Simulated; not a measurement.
# C3H6B2: molecular dynamics, part 2 of 2

Purpose: to follow the molecule's vibrations and see whether its bonds hold. The start is relaxed first. Runs: 93 steps of 0.5 fs under a Nosé-Hoover thermostat at 2000 K; 122 steps of 1 fs under a Nosé-Hoover thermostat at 200 K. SMILES of the start: CBC1=CB1.

UKS r2SCAN/6-31G. Earlier steps stand in the parts before.

### Step 8. Run 2

122 steps of 1 fs under a Nosé-Hoover thermostat at 200 K, from the relaxed start. H is given a mass of 2.014 u.

input.yaml reads:

```yaml
crystal:
  periodic: [false, false, false]
  atoms:
    - { symbol: C, position_ang: [-1.157957, 0.776605, 1.209307] }
    - { symbol: B, position_ang: [-0.35849, 0.817054, -0.143013] }
    - { symbol: C, position_ang: [0.465522, -0.323719, -0.647086] }
    - { symbol: C, position_ang: [0.691394, -1.483312, -1.365969] }
    - { symbol: B, position_ang: [1.848182, -0.997272, -0.633431] }
    - { symbol: H, position_ang: [-0.808984, 1.579676, 1.876683] }
    - { symbol: H, position_ang: [-1.105643, -0.17533, 1.74764] }
    - { symbol: H, position_ang: [-2.215819, 1.008594, 1.007021] }
    - { symbol: H, position_ang: [-0.346397, 1.836277, -0.783799] }
    - { symbol: H, position_ang: [0.096178, -2.116765, -2.008719] }
    - { symbol: H, position_ang: [2.957613, -0.978908, -0.238035] }
magnetization:
  spin_polarized: true
basis:
  gaussian: { orbitals: "6-31G" }
hamiltonian:
  xc: r2scan
md:
  timestep: 1.0
  n_steps: 122
  ensemble: nvt_nose_hoover
  temperature: 200.0
  initial_velocities: maxwell_boltzmann
  seed: 620335
  nose_hoover: { tau: 300.0, chain_length: 1 }
  masses: [{ species: H, mass: 2.014 }]
```

On the command line:

```
> dft run input.yaml --threads 1 --pin off --max-ram 2048MiB --backend cpu --events-out ev --progress --plain --runs-dir out
```

The log of the run, cut to the lines that bear on the results:

```text
Warning: RAYON_NUM_THREADS=1 ignored (pool sized by the plan → 1); use --threads N
[...]
Functional definition: r2SCAN
[...]
879 factors; integrals over basis functions are off by at most 2.1e-4 eV
[...]
mean field -4555.53942386 eV, -167.4129859714 hartree, gradient 1.8e-5 eV, S^2 0.000000; 0 other end points of the search recorded, 0 dependent functions left out
[...]
reference -4555.53943218 eV, -167.4129862769 hartree; 17, 17 occupied and 40, 40 virtual orbitals, 879 factors
md step     0: t =     0.00 fs  T =   200.0 K  F+E_penalty+E_count = -4555.53942386 eV  E_kin = 0.232668 eV  conserved = -4555.30675586 eV  (29 SCF iters)
[...]
md step    15: t =    15.00 fs  T =   133.9 K  F+E_penalty+E_count = -4555.46189934 eV  E_kin = 0.155785 eV  conserved = -4555.30620714 eV  (29 SCF iters)
[...]
md step    30: t =    30.00 fs  T =   122.6 K  F+E_penalty+E_count = -4555.44788130 eV  E_kin = 0.142576 eV  conserved = -4555.30575144 eV  (29 SCF iters)
[...]
md step    45: t =    45.00 fs  T =    57.6 K  F+E_penalty+E_count = -4555.37126226 eV  E_kin = 0.066995 eV  conserved = -4555.30521640 eV  (29 SCF iters)
[...]
md step    59: t =    59.00 fs  T =    81.1 K  F+E_penalty+E_count = -4555.39839704 eV  E_kin = 0.094335 eV  conserved = -4555.30559639 eV  (29 SCF iters)
md step    60: t =    60.00 fs  T =    75.4 K  F+E_penalty+E_count = -4555.39132122 eV  E_kin = 0.087659 eV  conserved = -4555.30525714 eV  (29 SCF iters)
```

### Step 9. The output, continued: dynamics from the start

Output, continued, cut to the lines that bear on the results:

```text
md step    61: t =    61.00 fs  T =    69.4 K  F+E_penalty+E_count = -4555.38413156 eV  E_kin = 0.080745 eV  conserved = -4555.30503810 eV  (30 SCF iters)
[...]
md step    76: t =    76.00 fs  T =    80.4 K  F+E_penalty+E_count = -4555.39557293 eV  E_kin = 0.093570 eV  conserved = -4555.30479034 eV  (30 SCF iters)
[...]
md step    91: t =    91.00 fs  T =   118.4 K  F+E_penalty+E_count = -4555.43782351 eV  E_kin = 0.137747 eV  conserved = -4555.30462998 eV  (29 SCF iters)
[...]
md step   106: t =   106.00 fs  T =   139.2 K  F+E_penalty+E_count = -4555.45963158 eV  E_kin = 0.161977 eV  conserved = -4555.30481654 eV  (29 SCF iters)
[...]
md step   121: t =   121.00 fs  T =   107.4 K  F+E_penalty+E_count = -4555.42030440 eV  E_kin = 0.124970 eV  conserved = -4555.30507326 eV  (30 SCF iters)
[...]
Atom 1 at    -0.279423     0.922102    -0.153987 Å, force    -0.255319    -0.413134     0.649555 eV/Å
Atom 2 at     0.469392    -0.259834    -0.700542 Å, force     0.310223    -0.328552     0.075964 eV/Å
Atom 3 at     0.632007    -1.484871    -1.327261 Å, force    -0.025329     0.039158     0.043641 eV/Å
Atom 4 at     1.823881    -1.049561    -0.613039 Å, force    -0.777515     0.516004    -0.118106 eV/Å
Atom 5 at    -1.205275     1.646339     1.789490 Å, force     0.077326    -0.365615    -0.099460 eV/Å
Atom 6 at    -0.758291    -0.118503     1.791377 Å, force    -0.231473     0.286427    -0.045675 eV/Å
Atom 7 at    -2.174650     0.475639     0.921204 Å, force    -0.826162    -0.264200    -0.294135 eV/Å
Atom 8 at    -0.137934     2.005775    -0.648598 Å, force    -0.103080    -0.019444    -0.088762 eV/Å
Atom 9 at     0.002609    -2.142913    -1.919670 Å, force     0.114115     0.154926     0.018043 eV/Å
Atom 10 at     2.908171    -1.011562    -0.176668 Å, force     0.220693    -0.140653     0.060699 eV/Å
Dipole moment:    -0.177460    -0.072986     0.017191 e Å
```

It took 13 min on 1 thread of Arm Neoverse V2, shared host; peak memory 0.17 GiB.

### Step 10. Frames and traces

One step in 5; energies are changes from step 0:

```
time (fs)  T (K)  potential energy change (meV/atom)  conserved energy change (meV/atom)
      0.0    200                                 0.0                                0.00
      5.0    132                                 7.4                                0.19
     10.0    104                                10.4                                0.20
     15.0    134                                 7.0                                0.05
     20.0    108                                 9.9                                0.14
     25.0     94                                11.4                                0.21
     30.0    123                                 8.3                                0.09
     35.0    101                                10.6                                0.12
     40.0     68                                14.2                                0.18
     45.0     58                                15.3                                0.14
     50.0     58                                15.3                                0.14
     55.0     67                                14.3                                0.17
     60.0     75                                13.5                                0.14
     65.0     76                                13.4                                0.13
     70.0     83                                12.7                                0.17
     75.0     86                                12.5                                0.16
     80.0    100                                10.9                                0.10
     85.0    104                                10.6                                0.16
     90.0    117                                 9.3                                0.18
     95.0    146                                 6.2                                0.08
    100.0    138                                 7.2                                0.12
    105.0    133                                 7.9                                0.20
    110.0    146                                 6.5                                0.10
    115.0    121                                 9.2                                0.09
    120.0     97                                12.0                                0.19
    122.0    121                                 9.4                                0.10
```

time (fs), T (K) and a bar:
```
      0.0        200 ##############################
      5.0        132 #################
     11.0         95 #########
     16.0        122 ###############
     21.0        117 ##############
     27.0        109 ############
     32.0         99 ##########
     37.0         99 ##########
     42.0         69 ####
     48.0         46 
     53.0         70 #####
     58.0         83 #######
     64.0         70 #####
     69.0         79 ######
     74.0         94 #########
     80.0        100 ###########
     85.0        104 ###########
     90.0        117 ##############
     95.0        146 ####################
    101.0        148 ####################
    106.0        139 ##################
    111.0        129 ################
    117.0        111 #############
    122.0        121 ##############
```

### Step 11. Snapshots as a file

Positions (Å) and forces (eV/Å):

```xyz
11
time_fs=15.0 T=134 dE=0.0775
C    -1.170    0.832    1.243    0.104    0.300   -0.194
B    -0.358    0.787   -0.110   -0.206   -0.374    0.055
C     0.468   -0.368   -0.599    0.429   -0.148   -0.033
C     0.712   -1.460   -1.419   -0.285   -0.073   -0.327
B     1.874   -1.040   -0.653   -0.382    0.396    0.095
H    -0.934    1.702    1.885    0.068   -0.153   -0.279
H    -1.129   -0.067    1.855    0.118   -0.227    0.095
H    -2.213    0.986    0.935   -0.233    0.030    0.059
H    -0.455    1.698   -0.888    0.169    0.244    0.126
H     0.123   -2.011   -2.163    0.256    0.133    0.461
H     2.985   -0.969   -0.261   -0.038   -0.126   -0.058
11
time_fs=30.0 T=123 dE=0.0915
C    -1.200    0.869    1.247    0.357    0.481   -0.285
B    -0.383    0.717   -0.089    0.006    0.350    0.234
C     0.497   -0.406   -0.553   -0.598    0.267   -0.326
C     0.730   -1.424   -1.471   -0.492   -0.530   -0.216
B     1.867   -1.031   -0.661    0.449   -0.240   -0.114
H    -0.954    1.835    1.751   -0.035   -0.505   -0.239
H    -1.079    0.048    1.936   -0.017   -0.334    0.439
H    -2.256    0.961    0.974   -0.280   -0.018    0.007
H    -0.402    1.670   -0.825    0.052    0.029   -0.117
H     0.137   -1.995   -2.204    0.340    0.459    0.483
H     2.987   -1.064   -0.326    0.217    0.040    0.134
11
time_fs=46.0 T=49 dE=0.1785
C    -1.231    0.868    1.240    0.664    1.585    0.315
B    -0.400    0.701   -0.059    0.542   -0.255   -0.540
C     0.476   -0.420   -0.557    0.426    0.372    0.397
C     0.743   -1.405   -1.476   -0.406   -0.685   -0.664
B     1.907   -1.051   -0.686   -0.666    0.154    0.128
H    -0.951    1.908    1.597   -0.413   -0.839   -0.079
H    -1.060    0.189    2.056    0.184   -0.648    0.344
H    -2.299    0.913    1.060   -0.510    0.048   -0.245
H    -0.296    1.657   -0.795   -0.189    0.036    0.040
H     0.131   -1.914   -2.226    0.333    0.115    0.264
H     3.024   -1.124   -0.323    0.033    0.116    0.041
11
time_fs=61.0 T=69 dE=0.1553
C    -1.236    0.896    1.266    0.956    0.978   -0.615
B    -0.367    0.697   -0.067   -0.235    0.655    0.422
C     0.514   -0.421   -0.553   -0.800    0.052   -0.207
C     0.733   -1.429   -1.494   -0.015    0.207    0.115
B     1.878   -1.058   -0.685    0.180   -0.178   -0.018
H    -1.093    1.951    1.655    0.004   -1.014   -0.312
H    -1.024    0.181    2.042    0.055   -0.398    0.527
H    -2.293    0.845    1.020   -0.527   -0.121   -0.178
H    -0.333    1.673   -0.789    0.012   -0.140   -0.033
H     0.163   -1.913   -2.279   -0.039    0.005    0.199
H     2.979   -1.065   -0.312    0.408   -0.047    0.100
11
time_fs=76.0 T=80 dE=0.1439
C    -1.198    0.877    1.243    0.390    1.147    0.607
B    -0.345    0.755   -0.046    0.178   -0.200   -0.728
C     0.462   -0.409   -0.567    0.701   -0.221   -0.146
C     0.723   -1.425   -1.484    0.256    0.314    0.797
B     1.887   -1.074   -0.668   -1.123    0.440   -0.272
H    -1.173    1.900    1.718    0.002   -0.791   -0.570
H    -1.019    0.156    2.021    0.266   -0.569    0.433
H    -2.217    0.723    0.915   -0.826    0.023   -0.207
H    -0.363    1.674   -0.836    0.135    0.079    0.174
H     0.140   -1.955   -2.216   -0.124   -0.134   -0.167
H     3.001   -1.043   -0.305    0.144   -0.087    0.077
11
time_fs=92.0 T=128 dE=0.0907
C    -1.174    0.817    1.232    0.736    1.050   -0.112
B    -0.314    0.789   -0.097   -0.283    0.404    0.505
C     0.466   -0.374   -0.586   -0.060    0.166   -0.348
C     0.689   -1.441   -1.434    0.526    0.233    0.615
B     1.840   -1.020   -0.646   -0.162   -0.453   -0.280
H    -1.200    1.848    1.682    0.115   -0.902   -0.178
H    -0.929    0.053    1.974    0.010    0.062    0.040
H    -2.181    0.642    0.876   -0.862   -0.203   -0.085
H    -0.259    1.788   -0.782   -0.020   -0.132    0.099
H     0.117   -2.004   -2.130   -0.436   -0.334   -0.456
H     2.943   -1.096   -0.294    0.435    0.109    0.200
11
time_fs=107.0 T=151 dE=0.0658
C    -1.172    0.771    1.177    0.856    0.508    1.386
B    -0.306    0.850   -0.106    0.318    0.009   -0.545
C     0.471   -0.312   -0.647    0.007   -0.138    0.091
C     0.656   -1.477   -1.372    0.426    0.538    0.228
B     1.836   -1.029   -0.635   -0.604   -0.086   -0.137
H    -1.169    1.732    1.742   -0.097   -0.424   -0.366
H    -0.824   -0.007    1.873   -0.030   -0.015   -0.092
H    -2.197    0.533    0.967   -0.922   -0.123   -0.373
H    -0.164    1.898   -0.676   -0.062    0.039   -0.084
H     0.050   -2.042   -2.052   -0.183   -0.283   -0.173
H     2.926   -1.045   -0.219    0.291   -0.026    0.067
11
time_fs=122.0 T=121 dE=0.1035
C    -1.161    0.717    1.189    1.496    0.535   -0.202
B    -0.279    0.922   -0.154   -0.255   -0.413    0.650
C     0.469   -0.260   -0.701    0.310   -0.329    0.076
C     0.632   -1.485   -1.327   -0.025    0.039    0.044
B     1.824   -1.050   -0.613   -0.777    0.516   -0.118
H    -1.205    1.646    1.790    0.077   -0.366   -0.100
H    -0.758   -0.118    1.791   -0.232    0.286   -0.046
H    -2.175    0.476    0.921   -0.826   -0.264   -0.294
H    -0.138    2.006   -0.649   -0.103   -0.019   -0.089
H     0.003   -2.143   -1.920    0.114    0.155    0.018
H     2.908   -1.012   -0.177    0.221   -0.141    0.061
```

Reading of run 2. Against a set 200 K the second half averages 111 K with a spread of 25 K; 10 meV/atom has gone into potential energy, and a thermostat that acts over some 300 fs has not made it up in 122 fs. The conserved energy strays from its start by at most 0.25 meV/atom, 2.2 % of the mean kinetic energy, fair for a step of 1 fs. The bonding pattern survives the run.

### Step 12. What came out

What follows sums up all 2 parts.

| quantity | value |
| --- | --- |
| relaxation of the start | 21 moves, 0.942 eV lower |
| run 1: length | 93 steps of 0.5 fs |
| run 1: temperature, first and last step | 2000 and 949 K |
| run 1: temperature, second half | mean 1052 K, from 634 to 1433 K |
| run 1: potential energy, second half | +102 meV/atom from this run's first step |
| run 1: largest change of the conserved energy | 1.57 meV/atom |
| run 1: bonds formed or broken | 0 |
| run 2: length | 122 steps of 1 fs |
| run 2: temperature, first and last step | 200 and 121 K |
| run 2: temperature, second half | mean 111 K, from 66 to 160 K |
| run 2: potential energy, second half | +10 meV/atom from this run's first step |
| run 2: largest change of the conserved energy | 0.25 meV/atom |
| run 2: bonds formed or broken | 0 |

**Reading.** Mean temperatures of the second halves: 1052 K, 111 K. No bond formed or broke in any run. A run of 122 fs with 11 atoms shows the motion but fixes no equilibrium value. The nuclei move classically, without zero-point motion, which matters most for hydrogen. The basis is very small, so the numbers are rough.
